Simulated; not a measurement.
# PbO2: a single-point run

Aim: a sound single-point run of PbO2. The structure is shown as the input types it. The cell is built on a prototype (fluorite) and needn't be the phase found in nature.

Program: an electronic-structure code. Level of theory: density functional or hybrid calculation with the settings of its input, plane waves (as first typed). These are calculated values, not measurements.

### Step 1. The starting structure

Symmetry: Fm-3m, No. 225, cubic system. Conventional cell: a = 5.316 Å, b = 5.316 Å, c = 5.316 Å, α = 90.00°, β = 90.00°, γ = 90.00°. Pb (site symmetry m-3m) is surrounded by 8 O at 2.30 Å. O (site symmetry -43m) is surrounded by 4 Pb at 2.30 Å.

As a file:

```cif
data_structure
_symmetry_space_group_name_H-M 'Fm-3m'
_symmetry_Int_Tables_number 225
_cell_length_a 5.3163
_cell_length_b 5.3163
_cell_length_c 5.3163
_cell_angle_alpha 90.000
_cell_angle_beta 90.000
_cell_angle_gamma 90.000
_cell_volume 150.26
loop_
_atom_site_label
_atom_site_type_symbol
_atom_site_symmetry_multiplicity
_atom_site_Wyckoff_symbol
_atom_site_fract_x
_atom_site_fract_y
_atom_site_fract_z
_atom_site_occupancy
Pb1 Pb 4 a 0.00000 0.00000 0.00000 1
O1 O 8 c 0.25000 0.75000 0.75000 1
```

### Step 2. The calculation

input.yaml reads:

```yaml
crystal:
  lattice:
    - [0.0, 2.6581699692, 2.6581699692]
    - [2.6581699692, 0.0, 2.6581699692]
    - [2.6581699692, 2.6581699692, 0.0]
  atoms:
    - { symbol: Pb, position: [0.0, 0.0, 0.0] }
    - { symbol: O, position: [0.25, 0.25, 0.25] }
    - { symbol: O, position: [0.75, 0.75, 0.75] }
kpoints:
  mp_grid: { grid: [0, 4, 4] }
hamiltonian:
  xc: r2scan
scf:
  occupations: { method: fermi_dirac, width: 0.02 }
  n_extra_bands: 4
output:
  forces: true
  stress: true
  eigenvalues: true
```

Command:

```console
> dft run input.yaml --threads 4 --pin off --max-ram 3686MiB --backend cpu --events-out ev --progress --plain --runs-dir out
```

What happens when this is run?

The run ended at the input check. Its message: «invalid value for `kpoints.mp_grid.grid`: each dimension must be in 1..=255»

In the input, kpoints.mp_grid.grid is [0, 4, 4]. No mesh follows from the k-point block as it stands.

Remedy: set kpoints.mp_grid.grid to [6, 6, 6].

Cost: the run behind this (3 atoms in its input) lasted 0.14 s of wall time on 4 threads of Arm Neoverse V1. The host was shared with other jobs. The program was a development build.
